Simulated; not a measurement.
# SiO2: a trial structure relaxed, part 2 of 4

Aim: relax SiO2 from this start, SiS2 type (I-42d, No. 122), and see where it ends.

DFT PBE, scalar-relativistic, plane waves, PAW. Earlier steps stand in the parts before.

### 3 Rough relaxation on the coarse mesh (candidate A)


Contents of input.yaml:

```yaml
crystal:
  lattice:
    - [-2.327589789, 2.327589789, 3.7438981144]
    - [2.327589789, -2.327589789, 3.7438981144]
    - [2.327589789, 2.327589789, -3.7438981144]
  atoms:
    - { symbol: Si, position: [0.0, 0.0, 0.0] }
    - { symbol: Si, position: [0.75, 0.25, 0.5] }
    - { symbol: O, position: [0.375, 0.3522, 0.4772] }
    - { symbol: O, position: [0.6478, 0.125, 0.0228] }
    - { symbol: O, position: [0.875, 0.8978, 0.5228] }
    - { symbol: O, position: [0.1022, 0.625, 0.9772] }
basis:
  ecutwfc: 420
kpoints:
  mp_grid: { grid: [6, 6, 6] }
hamiltonian:
  xc: pbe
scf:
  occupations: { method: gaussian, width: 0.1 }
  lower_state_search: "off"
output:
  forces: true
  stress: true
  eigenvalues: true
relax:
  adjacent_minimum: "off"
  f_tol: 0.04
  max_steps: 70
  cell: { stress_tol: 0.4 }
```

On the command line:

```sh
$ dft run input.yaml --threads 1 --pin off --max-ram 2560MiB --backend cpu --events-out ev --progress --plain --runs-dir out
```

The log of the run:

```text
Warning: RAYON_NUM_THREADS=1 ignored (pool sized by the plan → 1); use --threads N
Engine: dft, aarch64-unknown-linux-gnu
Pseudopotentials: kind: paw
Pseudopotential: Si, paw, valence charge 4, recommended cutoff 420 eV (normal), Si.paw
Pseudopotential: O, paw, valence charge 6, recommended cutoff 420 eV (normal), O.paw
Functional definition: PBE
  parameter kappa = 0.804
  parameter beta = 0.06672455060314922
  exchange = pbe_x(kappa = kappa, mu = beta*pi^2/3)
  correlation = pbe_c(beta = beta)
Crystal: 6 atoms, lattice volume = 81.133 Å³
Basis set: ecut = 420 eV, 1613 PW (Γ), exchange–correlation on 72×72×72 points (8 copies of the dense FFT grid, shifted against one another)
Bands: 22, of which v1, the nominal top of the filled ones, is band 16 counted from 1 (15 counted from 0)
Symmetry: 8 space group operations
Space group: I-42d (ITA 122), of the structure as read, at distance tolerance 4.3e-5 Å
k-points: 30 of 216 (time reversal used)
Non-local potential: Si, projectors of the file, l = 0: 2, l = 1: 2, l = 2: 2
Non-local potential: O, projectors of the file, l = 0: 2, l = 1: 2, l = 2: 1
PAW form: soft (Blöchl's): semilocal exchange-correlation on the pseudo side does not see the compensation charge
PAW one-centre angular grid: Si, 110 points (default); XC on 64 Gauss nodes
PAW one-centre angular grid: O, 110 points (default); XC on 64 Gauss nodes
Initial density: superposition of atomic densities (neutral atoms: chi_scale 0, normalization atom), corrected by the library's trained network
Initial wavefunctions: pseudopotential atomic-orbital guess
Functional: x = pbe(κ = 0.804, μ = 0.2195149727645171), c = pbe(β = 0.06672455060314922)
SCF iter   1: F=—  HF=-3544.191435 eV  |F-HF|=—  |Δ(HF+E_count)|=         —  Δρ=1.39e-3  dr2=9.58e-4  ethr=1.77e-3  ⟨swp⟩=6.2  Hψ=3704  notcnv=0
preconditioner: auto → none  [insulator: Δε(μ)=3.316 eV  Ē_g=13.411 eV  σ=0.100 eV  W_gap=1.00  n_scr=14 (ndim 8)  ℏωp=23.3 eV  f_vac=0.039  D(μ)=0.00/eV (n_scr^D=0)  ε∞_Penn≈4.0]
SCF iter   2: F=—  HF=-3544.193607 eV  |F-HF|=—  |Δ(HF+E_count)|=   2.17e-3  Δρ=7.83e-4  dr2=2.08e-4  ethr=2.99e-6  ⟨swp⟩=2.0  Hψ=1343  notcnv=0
SCF iter   3: F=—  HF=-3544.193840 eV  |F-HF|=—  |Δ(HF+E_count)|=   2.33e-4  Δρ=3.76e-4  dr2=4.89e-5  ethr=6.49e-7  ⟨swp⟩=2.1  Hψ=961  notcnv=0
SCF iter   4: F=—  HF=-3544.193968 eV  |F-HF|=—  |Δ(HF+E_count)|=   1.28e-4  Δρ=1.56e-4  dr2=1.75e-5  ethr=1.53e-7  ⟨swp⟩=2.0  Hψ=1087  notcnv=0
SCF iter   5: F=—  HF=-3544.193962 eV  |F-HF|=—  |Δ(HF+E_count)|=   5.60e-6  Δρ=4.02e-5  dr2=8.28e-7  ethr=5.47e-8  ⟨swp⟩=2.7  Hψ=1011  notcnv=0
SCF iter   6: F=-3544.193962 eV  HF=-3544.193963 eV  |F-HF|=5.22e-8  |Δ(HF+E_count)|=   5.70e-8  Δρ=1.28e-5  dr2=8.22e-8  ethr=3.13e-10  ⟨swp⟩=6.9  Hψ=3384  notcnv=0
SCF 1 converged in 6 iterations: F = -3544.193962 eV  dr2 = 8.22e-8
relax step   1: F+E_penalty+E_count = -3544.19396247 eV  Δ(F+E_penalty+E_count) = +0.000e0 eV  max|allowed force component| = 4.479e0 eV/Å  Δτ_max = 0.0000 Å  P = -29.679 GPa  Ω = 81.133 Å³  (6 SCF iters, dr2 threshold 1.00e-7 eV, accepted)
Crystal: 6 atoms, lattice volume = 84.772 Å³
Basis set: ecut = 420 eV, 1653 PW (Γ), exchange–correlation on 72×72×72 points (8 copies of the dense FFT grid, shifted against one another)
Initial density: handed on by an earlier stage of this run
Initial wavefunctions: those handed on with the density
iter 1 solved again at ethr=1.73e-3 eV; its pass at ethr=3.10e-3 eV (dr2=5.52e-1 eV) is discarded
SCF iter   1: F=—  HF=-3546.572662 eV  |F-HF|=—  |Δ(HF+E_count)|=         —  Δρ=3.98e-2  dr2=5.50e-1  ethr=1.73e-3  ⟨swp⟩=1.0  Hψ=4119  notcnv=0
preconditioner: auto → none  [insulator: Δε(μ)=4.626 eV  Ē_g=14.739 eV  σ=0.100 eV  W_gap=1.00  n_scr=14 (ndim 8)  ℏωp=22.8 eV  f_vac=0.118  D(μ)=0.00/eV (n_scr^D=0)  ε∞_Penn≈3.4]
SCF iter   2: F=—  HF=-3546.445315 eV  |F-HF|=—  |Δ(HF+E_count)|=   1.27e-1  Δρ=1.61e-2  dr2=1.11e-1  ethr=1.72e-3  ⟨swp⟩=2.9  Hψ=1270  notcnv=0
SCF iter   3: F=—  HF=-3546.428416 eV  |F-HF|=—  |Δ(HF+E_count)|=   1.69e-2  Δρ=8.54e-3  dr2=1.51e-2  ethr=3.47e-4  ⟨swp⟩=2.0  Hψ=1187  notcnv=0
SCF iter   4: F=—  HF=-3546.429078 eV  |F-HF|=—  |Δ(HF+E_count)|=   6.63e-4  Δρ=3.65e-3  dr2=2.78e-3  ethr=4.71e-5  ⟨swp⟩=1.1  Hψ=924  notcnv=0  defer=1
SCF iter   5: F=—  HF=-3546.429367 eV  |F-HF|=—  |Δ(HF+E_count)|=   2.89e-4  Δρ=8.26e-4  dr2=1.38e-4  ethr=8.68e-6  ⟨swp⟩=2.5  Hψ=988  notcnv=0  defer=1
SCF iter   6: F=—  HF=-3546.429402 eV  |F-HF|=—  |Δ(HF+E_count)|=   3.44e-5  Δρ=8.38e-5  dr2=1.47e-6  ethr=4.30e-7  ⟨swp⟩=2.6  Hψ=1060  notcnv=0  defer=1
SCF iter   7: F=-3546.429402 eV  HF=-3546.429402 eV  |F-HF|=7.52e-10  |Δ(HF+E_count)|=   5.19e-7  Δρ=5.17e-6  dr2=7.18e-9  ethr=1.87e-9  ⟨swp⟩=8.8  Hψ=3086  notcnv=0
SCF 2 converged in 7 iterations: F = -3546.429402 eV  dr2 = 7.18e-9
relax step   2: F+E_penalty+E_count = -3546.42940241 eV  Δ(F+E_penalty+E_count) = -2.235e0 eV  max|allowed force component| = 2.966e0 eV/Å  Δτ_max = 0.1947 Å  P = -22.024 GPa  Ω = 84.772 Å³  energy of the carried Pulay correction = -1.364e-2 eV  (7 SCF iters, dr2 threshold 6.00e-7 eV, accepted)
Crystal: 6 atoms, lattice volume = 74.772 Å³
Basis set: ecut = 420 eV, 1443 PW (Γ), exchange–correlation on 72×72×72 points (8 copies of the dense FFT grid, shifted against one another)
SCF iter   1: F=—  HF=-3548.442483 eV  |F-HF|=—  |Δ(HF+E_count)|=         —  Δρ=5.56e-2  dr2=1.70e0  ethr=3.10e-3  ⟨swp⟩=7.4  Hψ=3642  notcnv=0
preconditioner: auto → none  [insulator: Δε(μ)=7.011 eV  Ē_g=17.551 eV  σ=0.100 eV  W_gap=1.00  n_scr=14 (ndim 8)  ℏωp=24.3 eV  f_vac=0.099  D(μ)=0.00/eV (n_scr^D=0)  ε∞_Penn≈2.9]
SCF iter   2: F=—  HF=-3547.867734 eV  |F-HF|=—  |Δ(HF+E_count)|=   5.75e-1  Δρ=1.98e-2  dr2=1.68e-1  ethr=3.10e-3  ⟨swp⟩=3.0  Hψ=1560  notcnv=0  defer=56
SCF iter   3: F=—  HF=-3547.819716 eV  |F-HF|=—  |Δ(HF+E_count)|=   4.80e-2  Δρ=6.92e-3  dr2=1.34e-2  ethr=5.24e-4  ⟨swp⟩=2.0  Hψ=1088  notcnv=0  defer=56
SCF iter   4: F=—  HF=-3547.819109 eV  |F-HF|=—  |Δ(HF+E_count)|=   6.06e-4  Δρ=2.33e-3  dr2=1.09e-3  ethr=4.19e-5  ⟨swp⟩=2.3  Hψ=931  notcnv=0  defer=56
SCF iter   5: F=—  HF=-3547.819549 eV  |F-HF|=—  |Δ(HF+E_count)|=   4.40e-4  Δρ=2.88e-4  dr2=1.59e-5  ethr=3.41e-6  ⟨swp⟩=2.2  Hψ=1095  notcnv=0  defer=56
SCF iter   6: F=—  HF=-3547.819561 eV  |F-HF|=—  |Δ(HF+E_count)|=   1.21e-5  Δρ=1.82e-5  dr2=1.02e-7  ethr=1.87e-9  ⟨swp⟩=10.3  Hψ=4105  notcnv=0
SCF iter   7: F=-3547.819562 eV  HF=-3547.819562 eV  |F-HF|=9.78e-11  |Δ(HF+E_count)|=   1.15e-7  Δρ=1.42e-6  dr2=1.04e-9  ethr=3.20e-10  ⟨swp⟩=2.0  Hψ=2243  notcnv=0
SCF 3 converged in 7 iterations: F = -3547.819562 eV  dr2 = 1.04e-9
relax step   3: F+E_penalty+E_count = -3547.81956159 eV  Δ(F+E_penalty+E_count) = -1.390e0 eV  max|allowed force component| = 4.807e-1 eV/Å  Δτ_max = 0.1642 Å  P = +13.034 GPa  Ω = 74.772 Å³  energy of the carried Pulay correction = +2.537e-2 eV  (7 SCF iters, dr2 threshold 6.00e-7 eV, accepted)
[... 11 lines left out ...]
relax step   4: F+E_penalty+E_count = -3548.09458110 eV  Δ(F+E_penalty+E_count) = -2.750e-1 eV  max|allowed force component| = 3.734e-1 eV/Å  Δτ_max = 0.0876 Å  P = -1.726 GPa  Ω = 85.036 Å³  energy of the carried Pulay correction = -1.461e-2 eV  (6 SCF iters, dr2 threshold 6.00e-7 eV, accepted)
[... 10 lines left out ...]
relax step   5: F+E_penalty+E_count = -3548.12705112 eV  Δ(F+E_penalty+E_count) = -3.247e-2 eV  max|allowed force component| = 1.903e-1 eV/Å  Δτ_max = 0.0578 Å  P = -1.192 GPa  Ω = 87.523 Å³  energy of the carried Pulay correction = -2.356e-2 eV  (5 SCF iters, dr2 threshold 6.00e-7 eV, accepted)
[... 10 lines left out ...]
relax step   6: F+E_penalty+E_count = -3548.13637116 eV  Δ(F+E_penalty+E_count) = -9.320e-3 eV  max|allowed force component| = 3.606e-2 eV/Å  Δτ_max = 0.0367 Å  P = -0.214 GPa  Ω = 88.719 Å³  energy of the carried Pulay correction = -2.778e-2 eV  (5 SCF iters, dr2 threshold 6.00e-7 eV, accepted)
[... 10 lines left out ...]
relax step   7: F+E_penalty+E_count = -3548.18903800 eV  Δ(F+E_penalty+E_count) = -5.267e-2 eV  max|allowed force component| = 3.680e-2 eV/Å  Δτ_max = 0.0000 Å  P = +0.674 GPa  Ω = 88.719 Å³  stress off target by 8.96e-1 GPa  SCF on the basis re-selected at this cell (its energy is not comparable with the rows above)  (6 SCF iters)
[... 12 lines left out ...]
relax step   8: F+E_penalty+E_count = -3548.19506564 eV  Δ(F+E_penalty+E_count) = -6.028e-3 eV  max|allowed force component| = 2.348e-2 eV/Å  Δτ_max = 0.0471 Å  P = +0.142 GPa  Ω = 91.223 Å³  energy of the carried Pulay correction = -9.022e-3 eV  (6 SCF iters, dr2 threshold 6.00e-7 eV, accepted)
iter 1 solved again at ethr=9.96e-8 eV; its pass at ethr=3.10e-3 eV (dr2=3.19e-5 eV) is discarded
SCF iter   1: F=—  HF=-3548.204399 eV  |F-HF|=—  |Δ(HF+E_count)|=         —  Δρ=2.95e-4  dr2=9.73e-6  ethr=9.96e-8  ⟨swp⟩=3.3  Hψ=5827  notcnv=0
preconditioner: auto → none  [insulator: Δε(μ)=5.795 eV  Ē_g=16.465 eV  σ=0.100 eV  W_gap=1.00  n_scr=14 (ndim 8)  ℏωp=22.0 eV  f_vac=0.249  D(μ)=0.00/eV (n_scr^D=0)  ε∞_Penn≈2.8]
SCF iter   2: F=—  HF=-3548.205020 eV  |F-HF|=—  |Δ(HF+E_count)|=   6.21e-4  Δρ=1.38e-4  dr2=2.71e-6  ethr=3.04e-8  ⟨swp⟩=2.0  Hψ=1067  notcnv=0
SCF iter   3: F=—  HF=-3548.205209 eV  |F-HF|=—  |Δ(HF+E_count)|=   1.88e-4  Δρ=5.49e-5  dr2=4.63e-7  ethr=8.46e-9  ⟨swp⟩=2.0  Hψ=1016  notcnv=0
SCF iter   4: F=—  HF=-3548.205238 eV  |F-HF|=—  |Δ(HF+E_count)|=   2.90e-5  Δρ=4.25e-6  dr2=4.05e-9  ethr=1.45e-9  ⟨swp⟩=2.0  Hψ=1140  notcnv=0
SCF iter   5: F=-3548.205238 eV  HF=-3548.205238 eV  |F-HF|=1.66e-10  |Δ(HF+E_count)|=   8.53e-8  Δρ=2.82e-7  dr2=4.61e-11  ethr=1.20e-11  ⟨swp⟩=5.9  Hψ=2922  notcnv=0
SCF 9 converged in 5 iterations: F = -3548.205238 eV  dr2 = 4.61e-11
relax step   9: F+E_penalty+E_count = -3548.20523774 eV  Δ(F+E_penalty+E_count) = -1.017e-2 eV  max|allowed force component| = 2.347e-2 eV/Å  Δτ_max = 0.0000 Å  P = +0.210 GPa  Ω = 91.223 Å³  stress off target by 2.93e-1 GPa  SCF on the basis re-selected at this cell (its energy is not comparable with the rows above)  (5 SCF iters)
basis re-selected at this cell: Δ(F+E_penalty+E_count) = -1.017e-2 eV, ΔP = +0.068 GPa vs the last step (what re-selecting the basis moved, of the pressure what is left beyond the Pulay correction that the steps carried, after the strain that the cell walked since its last selection, with what the two solves' SCF thresholds leave and, on support functions, any second-order correction that the steps lacked; it is no measure of the basis error at this ecutwfc). This SCF's stress stands 2.93e-1 GPa from its target on what of the cell is left free (relax.cell.stress_tol is 4.00e-1 GPa) and its largest allowed force component is 2.35e-2 eV/Å (relax.f_tol is 4.00e-2 eV/Å): within both
SCF converged after 5 iterations
Free energy (F): -3548.205238 eV
Harris-Foulkes:  -3548.205238 eV  (|F-HF|=1.66e-10)
Internal energy: -3548.205238 eV  (E = F + TS)
E sigma→0 (E₀):  -3548.205238 eV
Fermi energy:    3.545080 eV
--- Per-component energies (eV) ---
  E_band       = -190.701863
  E_kinetic    = 802.608211
  E_local      = -2336.131532  (includes V_loc(G=0)·N_el)
  E_nonlocal   = 239.711628
  E_hartree    = 864.580840
  E_xc         = -407.853134
  E_vxc        = -473.287742  (∫ρ·V_xc dr)
  E_paw        = -1662.110457  (= ΣΔE_a)
  E_vpaw       = -152.774337  (= ΣTr[D̂ρ^β])
  E_aug_tail   = 0.010384  (compensation charges beyond the density's cutoff)
  E_ewald      = -1049.021178
  E_smearing   = -0.000000  (= −TS)
  E_closure    = 0.000000  (closes the sum)
  Σ components = -3548.205238   (vs F -3548.205238, Δ=0.00e0)
--- Forces (eV/Å), atoms counted from 1 ---
  atom   1  Si     0.00000000     0.00000000    -0.00000000
  atom   2  Si    -0.00000000     0.00000000     0.00000000
  atom   3  O     -0.02347078    -0.00000000     0.00000000
  atom   4  O      0.00000000     0.02347078    -0.00000000
  atom   5  O      0.02347078    -0.00000000     0.00000000
  atom   6  O      0.00000000    -0.02347078     0.00000000
  max |Σ_I F_I| component: 9.02e-17 eV/Å
--- Stress (GPa, compression-positive) ---
        0.293047       0.000000       0.000000
        0.000000       0.293047      -0.000000
        0.000000      -0.000000       0.044851
  P = ⅓ Tr σ = 0.2103 GPa (2.103 kbar)
--- Band table (eV; the first three rows and the last of 30) ---
  k-point 0: bands = ["-18.4068", "-16.3901", "-16.3901", "-16.3370", "-8.4258", "-4.7480", "-4.7480", "-4.4739", "-1.8045", "-1.3554", "-0.8704", "-0.8704", "-0.8178", "-0.1135", "0.6460", "0.6460", "6.4430", "9.3903", "11.1605", "11.2281", "11.2281", "12.4935"]
  k-point 1: bands = ["-18.2968", "-16.5646", "-16.3969", "-16.3502", "-8.1514", "-4.9906", "-4.6163", "-4.3437", "-1.8808", "-1.2697", "-1.1871", "-0.9217", "-0.8748", "-0.0398", "0.5703", "0.5754", "7.0194", "9.7256", "10.4462", "11.0204", "11.9762", "12.1572"]
  k-point 2: bands = ["-17.9837", "-16.9984", "-16.4075", "-16.3802", "-7.4311", "-5.6055", "-4.3095", "-4.1427", "-2.0242", "-1.6555", "-1.2250", "-1.2087", "-0.6874", "-0.0078", "0.3966", "0.4312", "8.3632", "10.2194", "10.2227", "10.8644", "11.8531", "12.0445"]
  k-point 29: bands = ["-17.5130", "-17.5130", "-16.4217", "-16.4217", "-6.3143", "-6.3143", "-4.1866", "-4.1866", "-1.7404", "-1.7404", "-1.3587", "-1.3587", "-0.7933", "-0.7933", "0.3705", "0.3705", "9.4564", "9.4564", "10.7023", "10.7023", "12.1507", "12.1507"]
--- Relaxed structure (7 steps of the walk, 7 accepted, 2 SCFs on fresh bases) ---
  F+E_penalty+E_count = -3548.20523774 eV   max|allowed force component| = 2.347e-2 eV/Å   (the final SCF, on the basis selected at the relaxed cell)
  cell:  # Å, volume = 91.2228 Å³
    - [-2.4849820222808336, 2.4849820222808336, 3.6931499724204917]
    - [2.4849820222808336, -2.4849820222808336, 3.6931499724204917]
    - [2.4849820222808336, 2.4849820222808336, -3.6931499724204917]
  atoms:
    - { symbol: Si, position: [-1.4905749150258054e-18, 3.318155053526374e-33, -1.490574915025804e-18] }
    - { symbol: Si, position: [0.75, 0.25000000000000006, 0.5] }
    - { symbol: O, position: [0.375, 0.22589225410066505, 0.35089225410066505] }
    - { symbol: O, position: [0.7741077458993351, 0.12500000000000006, 0.14910774589933495] }
    - { symbol: O, position: [0.8750000000000001, 1.024107745899335, 0.6491077458993351] }
    - { symbol: O, position: [-0.024107745899335037, 0.6250000000000001, 0.8508922541006652] }
```

Run time: 63 s. Hardware: 1 thread of Arm Neoverse V1, shared host; peak memory 0.37 GiB.

Relaxation path:

```csv
step,E - E(step 1) (eV/cell),largest force component (eV/Å),pressure (GPa),volume (Å³)
1,0.0000,4.4787,-29.68,81.13
2,-2.2354,2.9656,-22.02,84.77
3,-3.6256,0.4807,13.03,74.77
4,-3.9006,0.3734,-1.73,85.04
5,-3.9331,0.1903,-1.19,87.52
6,-3.9424,0.0361,-0.21,88.72
7,-3.9951,0.0368,0.67,88.72
8,-4.0011,0.0235,0.14,91.22
9,-4.0113,0.0235,0.21,91.22
```

Step 1 is the start. Steps 7, 9 each repeat the geometry before them on a plane-wave basis chosen anew, so the energy can jump there without any move.

Lengths and angles in the start's conventional setting:

|  | before | after | change |
| --- | --- | --- | --- |
| a (Å) | 4.655 | 4.970 | +6.8 % |
| b (Å) | 4.655 | 4.970 | +6.8 % |
| c (Å) | 7.488 | 7.386 | -1.4 % |
| volume (Å³/atom) | 13.52 | 15.20 | +12.4 % |
| shortest distance (Å) | 1.830 | 1.627 | -11.1 % |
| space group (0.01 Å) | I-42d | I-42d | same |

Forces and stress were held to the start's 8 operations: a distortion of lower symmetry was not tested.

[end of part 2 of 4]
